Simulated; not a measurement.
# CH5AlF2O: the cost of one run

Program: an electronic-structure code, Gaussian basis. Level of theory: PBE0-D4, def2-SVP first, then def2-TZVP. These are calculated values, not measurements.

152 further runs of the same task are left out: 152 set aside as unsound or not needed.

**1. Where the work starts**

The guess: 10 atoms, charge 0, spin multiplicity 1.

Atoms are counted from 1 here; the program's logs count them from 0.

Bond lengths: Al1–O2 1.769 Å, Al1–F3 1.651 Å, Al1–F4 1.651 Å, Al1–H5 1.699 Å, Al1–C6 2.109 Å, O2–H5 1.166 Å, O2–H7 0.957 Å, C6–H8 1.092 Å, C6–H9 1.094 Å, C6–H10 1.092 Å. Angles: O2–Al1–F3 111.8°, O2–Al1–F4 111.8°, O2–Al1–H5 39.2°, O2–Al1–C6 86.8°, F3–Al1–F4 119.1°, F3–Al1–H5 120.4°, F3–Al1–C6 111.3°, F4–Al1–H5 120.4°, F4–Al1–C6 111.4°, H5–Al1–C6 47.6°, Al1–O2–H5 67.1°, Al1–O2–H7 167.1°, H5–O2–H7 125.8°, Al1–H5–O2 73.6°, Al1–C6–H8 119.8°, Al1–C6–H9 98.0°, Al1–C6–H10 119.9°, H8–C6–H9 104.1° and more.

Geometry (Å):

```
Al   -0.6893   -0.0158   -0.7942
O     0.9798    0.4058   -1.2027
F    -1.1248   -1.4790   -1.4230
F    -1.7088    1.2707   -0.9723
H     0.8326    0.1883   -0.0668
C    -0.0295   -0.2034    1.1999
H     1.8041    0.6503   -1.6239
H     0.2770    0.6845    1.7560
H    -0.9855   -0.4845    1.6516
H     0.6444   -1.0168    1.4754
```

Distances that are to change: Al1–C6 2.11 Å, O2–H5 1.17 Å, Al1–O2 1.77 Å, H5–C6 1.58 Å.

**2. Constrained relaxation of the guess**

hold/in.yaml reads:

```yaml
crystal:
  periodic: [false, false, false]
  atoms:
    - {symbol: Al, position_ang: [-0.689300, -0.015800, -0.794200]}
    - {symbol: O, position_ang: [0.979800, 0.405800, -1.202700]}
    - {symbol: F, position_ang: [-1.124800, -1.479000, -1.423000]}
    - {symbol: F, position_ang: [-1.708800, 1.270700, -0.972300]}
    - {symbol: H, position_ang: [0.832600, 0.188300, -0.066800]}
    - {symbol: C, position_ang: [-0.029500, -0.203400, 1.199900]}
    - {symbol: H, position_ang: [1.804100, 0.650300, -1.623900]}
    - {symbol: H, position_ang: [0.277000, 0.684500, 1.756000]}
    - {symbol: H, position_ang: [-0.985500, -0.484500, 1.651600]}
    - {symbol: H, position_ang: [0.644400, -1.016800, 1.475400]}
basis:
  gaussian: {orbitals: def2-SVP}
hamiltonian: {xc: pbe0, dispersion: d4}
relax: {f_tol: 0.04, max_steps: 150, escape_saddle: false, constraints: [{distance: [0, 5]}, {distance: [1, 4]}, {distance: [0, 1]}, {distance: [4, 5]}]}
```

Started as:

```sh
dft run in.yaml --threads 4 --pin off --events-out ev --progress --plain --max-ram 9574MiB
```

**Question.** How long does this run take on 4 threads of AMD EPYC, shared host?

About 21 s.
